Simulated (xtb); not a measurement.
**C2H6B2O (SMILES BC1CB1O): levels of theory compared**

Wanted: a comparison of 3 runs (GFN-FF, GFN2-xTB, GFN1-xTB) of C2H6B2O. 

The results are computed with xtb 6.7.1.

## 1. The system as given

C2H6B2O: 11 atoms, total charge 0, spin state singlet. SMILES: `BC1CB1O`. The shape was relaxed beforehand at GFN2-xTB. This is one conformer, not always the lowest.

Bond lengths: B1–C2 1.517 Å, C2–C3 1.568 Å, C2–B4 1.578 Å, C3–B4 1.515 Å, B4–O5 1.317 Å, B1–H6 1.173 Å, B1–H7 1.173 Å, C2–H8 1.086 Å, C3–H9 1.081 Å, C3–H10 1.081 Å, O5–H11 0.959 Å. Some angles: B1–C2–C3 122.2°, B1–C2–B4 118.2°, C3–C2–B4 57.6°, C2–C3–B4 61.6°, C2–B4–C3 60.9°, C2–B4–O5 147.0°, C3–B4–O5 152.1°, B1–C2–H8 117.7°, C3–C2–H8 113.5°, B4–C2–H8 113.7°.

## 2. Energy and forces at GFN-FF (run 1)

File geom.xyz:

```xyz
11

B     -1.36116000     0.85694000     0.36142000
C     -0.37463000    -0.29264000     0.44772000
C      1.15705000    -0.06260000     0.69179000
B      0.69744000    -0.44171000    -0.70096000
O      0.92902000    -0.73001000    -1.96522000
H     -0.97954000     1.95550000     0.20735000
H     -2.51531000     0.64740000     0.39177000
H     -0.73737000    -1.24225000     0.83130000
H      1.42728000     0.95499000     0.93592000
H      1.63392000    -0.76733000     1.35885000
H      0.18871000    -0.93518000    -2.53933000
```

Command:

```sh
$ xtb geom.xyz --gfnff --grad > xtb.out
```

The log of the run:

```text
* xtb version 6.7.1
[...]
         ::                     SUMMARY                     ::
         :::::::::::::::::::::::::::::::::::::::::::::::::::::
         :: total energy              -1.485677502789 Eh    ::
         :: gradient norm              0.064215611879 Eh/a0 ::
         ::.................................................::
         :: bond energy               -1.524046486247 Eh    ::
         :: angle energy               0.032385466501 Eh    ::
         :: torsion energy             0.006927197232 Eh    ::
         :: repulsion energy           0.066719313685 Eh    ::
         :: electrostat energy        -0.063489125167 Eh    ::
         :: dispersion energy         -0.004210173007 Eh    ::
         :: HB energy                  0.000000000000 Eh    ::
         :: XB energy                  0.000000000000 Eh    ::
         :: bonded atm energy          0.000036304214 Eh    ::
         :: external energy            0.000000000000 Eh    ::
         :: add. restraining           0.000000000000 Eh    ::
         :: total charge               0.000000000000 e     ::
[...]
molecular dipole:
                 x           y           z       tot (Debye)
 q only:       -0.589       0.140       0.498       1.993
           -------------------------------------------------
          | TOTAL ENERGY               -1.485677502789 Eh   |
          | GRADIENT NORM               0.064215611879 Eh/α |
           -------------------------------------------------
########################################################################
[WARNING] Runtime exception occurred
-1- gfnff_setup: Could not read topology file.
########################################################################
[...]
```

Standard error:

```text
normal termination of xtb
```

Run time: 0.017 s. Hardware: 1 thread of Intel Xeon 6975P-C (Granite Rapids), shared host.

## 3. Energy and forces at GFN2-xTB (run 2)

File .CHRG:

```
0
```

File .UHF:

```
0
```

File input.xyz:

```xyz
11

B     -1.36116000     0.85694000     0.36142000
C     -0.37463000    -0.29264000     0.44772000
C      1.15705000    -0.06260000     0.69179000
B      0.69744000    -0.44171000    -0.70096000
O      0.92902000    -0.73001000    -1.96522000
H     -0.97954000     1.95550000     0.20735000
H     -2.51531000     0.64740000     0.39177000
H     -0.73737000    -1.24225000     0.83130000
H      1.42728000     0.95499000     0.93592000
H      1.63392000    -0.76733000     1.35885000
H      0.18871000    -0.93518000    -2.53933000
```

Command:

```sh
$ xtb --grad --json -- input.xyz > out.txt
```

The log of the run:

```text
* xtb version 6.7.1
[...]
          :  # basis functions                  26          :
[...]
          :  # electrons                        26          :
[...]
          :  Hamiltonian                  GFN2-xTB          :
[...]
          :  net charge                          0          :
          :  unpaired electrons                  0          :
[...]
   *** convergence criteria satisfied after 13 iterations ***
[...]
         ::                     SUMMARY                     ::
         :::::::::::::::::::::::::::::::::::::::::::::::::::::
         :: total energy             -13.850704740659 Eh    ::
         :: gradient norm              0.000398372501 Eh/a0 ::
         :: HOMO-LUMO gap              3.919241745696 eV    ::
         ::.................................................::
         :: SCC energy               -14.022147317577 Eh    ::
         :: -> isotropic ES            0.069346117611 Eh    ::
         :: -> anisotropic ES          0.007321099854 Eh    ::
         :: -> anisotropic XC          0.001998711430 Eh    ::
         :: -> dispersion             -0.004988373102 Eh    ::
         :: repulsion energy           0.171442576917 Eh    ::
         :: add. restraining           0.000000000000 Eh    ::
         :: total charge               0.000000000000 e     ::
         :::::::::::::::::::::::::::::::::::::::::::::::::::::
[...]
        13        2.0000           -0.3606167              -9.8129 (HOMO)
        14                         -0.2165872              -5.8936 (LUMO)
[...]
     #   Z          covCN         q      C6AA      α(0)
     1   5 B        2.781     0.209    18.162     7.125
     2   6 C        3.698    -0.186    24.330     7.055
     3   6 C        3.726    -0.149    23.483     6.919
     4   5 B        2.593     0.357    16.814     6.970
     5   8 O        1.594    -0.402    20.925     6.173
     6   1 H        0.938    -0.123     6.419     3.961
     7   1 H        0.938    -0.119     6.283     3.919
     8   1 H        0.925     0.021     2.722     2.580
     9   1 H        0.926     0.043     2.404     2.424
    10   1 H        0.925     0.036     2.501     2.473
    11   1 H        0.806     0.312     0.686     1.301
[...]
          | TOTAL ENERGY              -13.850704740659 Eh   |
          | GRADIENT NORM               0.000398372501 Eh/α |
          | HOMO-LUMO GAP               3.919241745696 eV   |
           -------------------------------------------------
[...]
```

Standard error:

```text
normal termination of xtb
```

It took 0.025 s on 1 thread of Intel Xeon 6975P-C (Granite Rapids), shared host.

## 4. Energy and forces at GFN1-xTB (run 3)

File coord:

```
$coord
     -2.572219611796      1.619381905237      0.682984815962  b
     -0.707948098069     -0.553009453110      0.846068180517  c
      2.186507612498     -0.118296855402      1.307293635755  c
      1.317970588359     -0.834710926508     -1.324622424318  b
      1.755593364300     -1.379518968238     -3.713727574637  o
     -1.851062328116      3.695359436706      0.391834711941  h
     -4.753247018532      1.223408693083      0.740338003845  h
     -1.393427352515     -2.347512278316      1.570929327401  h
      2.697168303156      1.804669551756      1.768632474560  h
      3.087661309549     -1.450043547209      2.567854344448  h
      0.356610216978     -1.767234077228     -4.798638240046  h
$end
```

Command:

```sh
$ xtb --json --grad --gfn 1 --parallel 1 -- coord | tee coord.out
```

The log of the run:

```text
* xtb version 6.7.1
[...]
          :  # basis functions                  32          :
[...]
          :  # electrons                        26          :
[...]
          :  Hamiltonian                  GFN1-xTB          :
[...]
          :  net charge                          0          :
          :  unpaired electrons                  0          :
[...]
   *** convergence criteria satisfied after 10 iterations ***
[...]
         ::                     SUMMARY                     ::
         :::::::::::::::::::::::::::::::::::::::::::::::::::::
         :: total energy             -14.948669678054 Eh    ::
         :: gradient norm              0.025861808823 Eh/a0 ::
         :: HOMO-LUMO gap              4.267725177866 eV    ::
         ::.................................................::
         :: SCC energy               -15.139840644112 Eh    ::
         :: -> electrostatic           0.039184491942 Eh    ::
         :: repulsion energy           0.194226785198 Eh    ::
         :: dispersion energy         -0.003055819141 Eh    ::
         :: halogen bond corr.         0.000000000000 Eh    ::
         :: add. restraining           0.000000000000 Eh    ::
         :: total charge              -0.000000000000 e     ::
         :::::::::::::::::::::::::::::::::::::::::::::::::::::
[...]
        13        2.0000           -0.4031035             -10.9690 (HOMO)
        14                         -0.2462675              -6.7013 (LUMO)
[...]
     #   Z sym  total        # sym  WBO       # sym  WBO       # sym  WBO
 ---------------------------------------------------------------------------
     1   5 b    3.321 --     2 c    1.207     6 h    0.968     7 h    0.966
                             4 b    0.112
     2   6 c    3.914 --     1 b    1.207     8 h    0.955     3 c    0.881
                             4 b    0.819
     3   6 c    3.928 --     4 b    1.034    10 h    0.967     9 h    0.965
                             2 c    0.881
     4   5 b    3.263 --     5 o    1.251     3 c    1.034     2 c    0.819
                             1 b    0.112
     5   8 o    2.172 --     4 b    1.251    11 h    0.840
     6   1 h    0.993 --     1 b    0.968
     7   1 h    0.998 --     1 b    0.966
     8   1 h    1.003 --     2 c    0.955
     9   1 h    1.004 --     3 c    0.965
[...]
          | TOTAL ENERGY              -14.948669678054 Eh   |
          | GRADIENT NORM               0.025861808823 Eh/α |
          | HOMO-LUMO GAP               4.267725177866 eV   |
           -------------------------------------------------
[...]
```

Standard error:

```text
normal termination of xtb
```

Wall time 0.025 s (1 thread of Intel Xeon 6975P-C (Granite Rapids), shared host).

## 5. All runs side by side

| run | level | energy (Eh) | dipole moment (D) | dispersion energy (kJ/mol) | largest force (eV/Å) | wall time |
| --- | --- | --- | --- | --- | --- | --- |
| 1 | GFN-FF | -1.485678 | 1.99 | -11.05 | 1.774 | 0.017 s |
| 2 | GFN2-xTB | -13.850705 | 2.27 | -13.10 | 0.010 | 0.025 s |
| 3 | GFN1-xTB | -14.948670 | 2.43 | -8.02 | 0.815 | 0.025 s |

## 6. Results

| quantity | value |
| --- | --- |
| run 3: total energy | -14.94867 Eh |
| run 3: dipole moment | 2.43 D |
| run 3: HOMO energy | -10.97 eV |
| run 3: LUMO energy | -6.70 eV |
| run 3: HOMO–LUMO gap | 4.27 eV |
| run 3: dispersion energy | -8.02 kJ/mol |
| run 3: largest force on an atom | 0.815 eV/Å |

In words: The dipole moment runs from 1.99 D (GFN-FF) to 2.43 D (GFN1-xTB). All runs together took 0.067 s, the longest 0.025 s.
